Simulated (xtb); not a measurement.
# doublet ZnB2H2O+: levels of theory compared

We compute a comparison of 3 runs (GFN2-xTB, GFN0-xTB, GFN1-xTB) of doublet ZnB2H2O+. 

Program for the calculation: xtb 6.7.1.

13 further runs of the same task are left out: 13 set aside as unsound or not needed.

## 1. The system as given

ZnB2H2O+ has 6 atoms, charge +1, and is taken as a doublet. As SMILES of the parent species, `[BH]1O[BH][Zn]1`. Geometry: relaxed at PBE0-D4/def2-TZVP. That shape belongs to the parent species and isn't relaxed for this state.

Bond lengths: B1–O2 1.387 Å, O2–B3 1.387 Å, B1–Zn4 2.147 Å, B3–Zn4 2.147 Å, B1–H5 1.197 Å, B3–H6 1.197 Å. Angles: B1–O2–B3 123.8°, O2–B1–Zn4 83.3°, O2–B3–Zn4 83.3°, B1–Zn4–B3 69.5°, O2–B1–H5 117.8°, Zn4–B1–H5 158.8°, O2–B3–H6 117.8°, Zn4–B3–H6 158.8°.

## 2. Energy and gradient at GFN2-xTB (run 1)

struc.xyz

```xyz
6

B     -0.62720000     0.54210000    -0.89750000
O      0.28590000     0.51480000     0.14640000
B      0.60650000    -0.62910000     0.86270000
Zn    -0.81110000    -1.55230000    -0.46010000
H     -0.82240000     1.59010000    -1.44180000
H      1.41040000    -0.52950000     1.74390000
```

Started as:

```console
xtb --gfn 2 --chrg 1 --uhf 1 --grad -- struc.xyz | tee run.log
```

Log:

```text
* xtb version 6.7.1
[...]
          :  # basis functions                  18          :
[...]
          :  # electrons                        15          :
[...]
          :  Hamiltonian                  GFN2-xTB          :
[...]
          :  net charge                          1          :
          :  unpaired electrons                  1          :
[...]
   *** convergence criteria satisfied after 12 iterations ***
[...]
         ::                     SUMMARY                     ::
         :::::::::::::::::::::::::::::::::::::::::::::::::::::
         :: total energy              -7.624837489302 Eh    ::
         :: gradient norm              0.094936057789 Eh/a0 ::
         :: HOMO-LUMO gap              1.224286295526 eV    ::
         ::.................................................::
         :: SCC energy                -7.667071533985 Eh    ::
         :: -> isotropic ES            0.173592036854 Eh    ::
         :: -> anisotropic ES         -0.003801395419 Eh    ::
         :: -> anisotropic XC         -0.000463627249 Eh    ::
         :: -> dispersion             -0.001988306265 Eh    ::
         :: repulsion energy           0.042234044683 Eh    ::
         :: add. restraining           0.000000000000 Eh    ::
         :: total charge               1.000000000000 e     ::
         :::::::::::::::::::::::::::::::::::::::::::::::::::::
[...]
         8        1.0000           -0.5828811             -15.8610 (HOMO)
         9                         -0.5378894             -14.6367 (LUMO)
[...]
     #   Z          covCN         q      C6AA      α(0)
     1   5 B        2.588     0.359    16.828     6.980
     2   8 O        1.782    -0.221    17.646     5.672
     3   5 B        2.588     0.359    16.828     6.980
     4  30 Zn       1.915     0.318   121.326    21.517
     5   1 H        0.928     0.093     1.852     2.128
     6   1 H        0.928     0.093     1.852     2.128
[...]
molecular dipole:
                 x           y           z       tot (Debye)
 q only:       -0.517      -1.020      -0.308
   full:       -0.550      -1.081      -0.326       3.193
molecular quadrupole (traceless):
[...]
          | TOTAL ENERGY               -7.624837489302 Eh   |
          | GRADIENT NORM               0.094936057789 Eh/α |
          | HOMO-LUMO GAP               1.224286295526 eV   |
           -------------------------------------------------
[...]
```

Standard error:

```text
normal termination of xtb
```

Run time: 0.021 s. Hardware: 1 thread of Intel Xeon 6975P-C (Granite Rapids), shared host.

## 3. Energy and gradient at GFN0-xTB (run 2)

.CHRG

```
1
```

.UHF

```
1
```

geom.xyz

```xyz
6

B     -0.62720000     0.54210000    -0.89750000
O      0.28590000     0.51480000     0.14640000
B      0.60650000    -0.62910000     0.86270000
Zn    -0.81110000    -1.55230000    -0.46010000
H     -0.82240000     1.59010000    -1.44180000
H      1.41040000    -0.52950000     1.74390000
```

Started as:

```console
xtb --grad --gfn 0 -- geom.xyz > xtb.out 2> xtb.err
```

Log:

```text
* xtb version 6.7.1
[...]
          :  # basis functions                  20          :
[...]
          :  # electrons                        15          :
[...]
 Zeroth order Hamiltonian       ...        0 min,  0.000 sec ( 12.240%)
[...]
         ::                     SUMMARY                     ::
         :::::::::::::::::::::::::::::::::::::::::::::::::::::
         :: total energy              -6.057368945424 Eh    ::
         :: gradient norm              0.077020845529 Eh/a0 ::
         :: HOMO-LUMO gap              2.183199355537 eV    ::
         ::.................................................::
         :: H0 energy                 -7.514908674281 Eh    ::
         :: repulsion energy           0.054231049777 Eh    ::
         :: electrostat energy         1.421196687720 Eh    ::
         :: -> Gsolv                   0.000000000000 Eh    ::
         ::    -> Gsasa                0.000000000000 Eh    ::
         ::    -> Gshift               0.000000000000 Eh    ::
         :: dispersion energy         -0.000892165971 Eh    ::
         :: short-range corr.         -0.016995842669 Eh    ::
         :: add. restraining           0.000000000000 Eh    ::
         :: total charge               1.000000000000 e     ::
         :::::::::::::::::::::::::::::::::::::::::::::::::::::
[...]
         8        1.0000           -0.3414890              -9.2924 (HOMO)
         9                         -0.2612579              -7.1092 (LUMO)
[...]
     #   Z          covCN         q      C6AA      α(0)
     1   5 B        2.588     0.186    32.315     9.384
     2   8 O        1.782     0.049    13.736     5.015
     3   5 B        2.588     0.186    32.315     9.384
     4  30 Zn       1.915    -0.078   120.809    21.574
     5   1 H        0.928     0.328     0.631     1.243
     6   1 H        0.928     0.328     0.631     1.243
[...]
          | TOTAL ENERGY               -6.057368945424 Eh   |
          | GRADIENT NORM               0.077020845529 Eh/α |
          | HOMO-LUMO GAP               2.183199355537 eV   |
           -------------------------------------------------
[...]
```

Standard error:

```text
normal termination of xtb
```

It took 0.021 s on 1 thread of Intel Xeon 6975P-C (Granite Rapids), shared host.

## 4. Energy and gradient at GFN1-xTB (run 3)

detailed.inp

```
$chrg 1
$spin 1
$end
```

coord

```
$coord angs
    -0.6272000     0.5421000    -0.8975000  B
     0.2859000     0.5148000     0.1464000  O
     0.6065000    -0.6291000     0.8627000  B
    -0.8111000    -1.5523000    -0.4601000  Zn
    -0.8224000     1.5901000    -1.4418000  H
     1.4104000    -0.5295000     1.7439000  H
$end
```

Started as:

```console
xtb coord --input detailed.inp --grad --gfn 1 > run.log
```

Log:

```text
* xtb version 6.7.1
[...]
          :  # basis functions                  20          :
[...]
          :  # electrons                        15          :
[...]
          :  Hamiltonian                  GFN1-xTB          :
[...]
          :  net charge                          1          :
          :  unpaired electrons                  1          :
[...]
   *** convergence criteria satisfied after 11 iterations ***
[...]
         ::                     SUMMARY                     ::
         :::::::::::::::::::::::::::::::::::::::::::::::::::::
         :: total energy              -8.904858376931 Eh    ::
         :: gradient norm              0.052277429066 Eh/a0 ::
         :: HOMO-LUMO gap              2.157389354787 eV    ::
         ::.................................................::
         :: SCC energy                -8.965862509925 Eh    ::
         :: -> electrostatic           0.134001044450 Eh    ::
         :: repulsion energy           0.062460519530 Eh    ::
         :: dispersion energy         -0.001456386536 Eh    ::
         :: halogen bond corr.         0.000000000000 Eh    ::
         :: add. restraining           0.000000000000 Eh    ::
         :: total charge               1.000000000000 e     ::
         :::::::::::::::::::::::::::::::::::::::::::::::::::::
[...]
         8        1.0000           -0.5809510             -15.8085 (HOMO)
         9                         -0.5016684             -13.6511 (LUMO)
[...]
     #   Z sym  total        # sym  WBO       # sym  WBO       # sym  WBO
 ---------------------------------------------------------------------------
     1   5 B    2.828 --     2 O    1.132     5 H    0.891     4 Zn   0.586
                             3 B    0.184
     2   8 O    2.382 --     1 B    1.132     3 B    1.132     4 Zn   0.103
     3   5 B    2.828 --     2 O    1.132     6 H    0.891     4 Zn   0.586
                             1 B    0.184
     4  30 Zn   1.394 --     3 B    0.586     1 B    0.586     2 O    0.103
     5   1 H    0.999 --     1 B    0.891
     6   1 H    0.999 --     3 B    0.891
 ---------------------------------------------------------------------------
[...]
          | TOTAL ENERGY               -8.904858376931 Eh   |
          | GRADIENT NORM               0.052277429066 Eh/α |
          | HOMO-LUMO GAP               2.157389354787 eV   |
           -------------------------------------------------
[...]
```

Standard error:

```text
normal termination of xtb
```

Wall time 0.021 s (1 thread of Intel Xeon 6975P-C (Granite Rapids), shared host).

## 5. The series

```csv
run,level,energy (Eh),HOMO energy (eV),LUMO energy (eV),dispersion energy (kJ/mol),wall time
1,GFN2-xTB,-7.624837,-15.86,-14.64,-5.22,0.021 s
2,GFN0-xTB,-6.057369,-9.29,-7.11,-2.34,0.021 s
3,GFN1-xTB,-8.904858,-15.81,-13.65,-3.82,0.021 s
```

## 6. What came out

| quantity | value |
| --- | --- |
| run 3: total energy | -8.90486 Eh |
| run 3: HOMO energy (partly filled) | -15.81 eV |
| run 3: LUMO energy | -13.65 eV |
| run 3: dispersion energy | -3.82 kJ/mol |
| run 3: largest force on an atom | 1.644 eV/Å |

**Reading.** Force-field and semi-empirical energies have zeros of their own, so their totals don't compare. All runs together took 0.063 s, the longest 0.021 s.
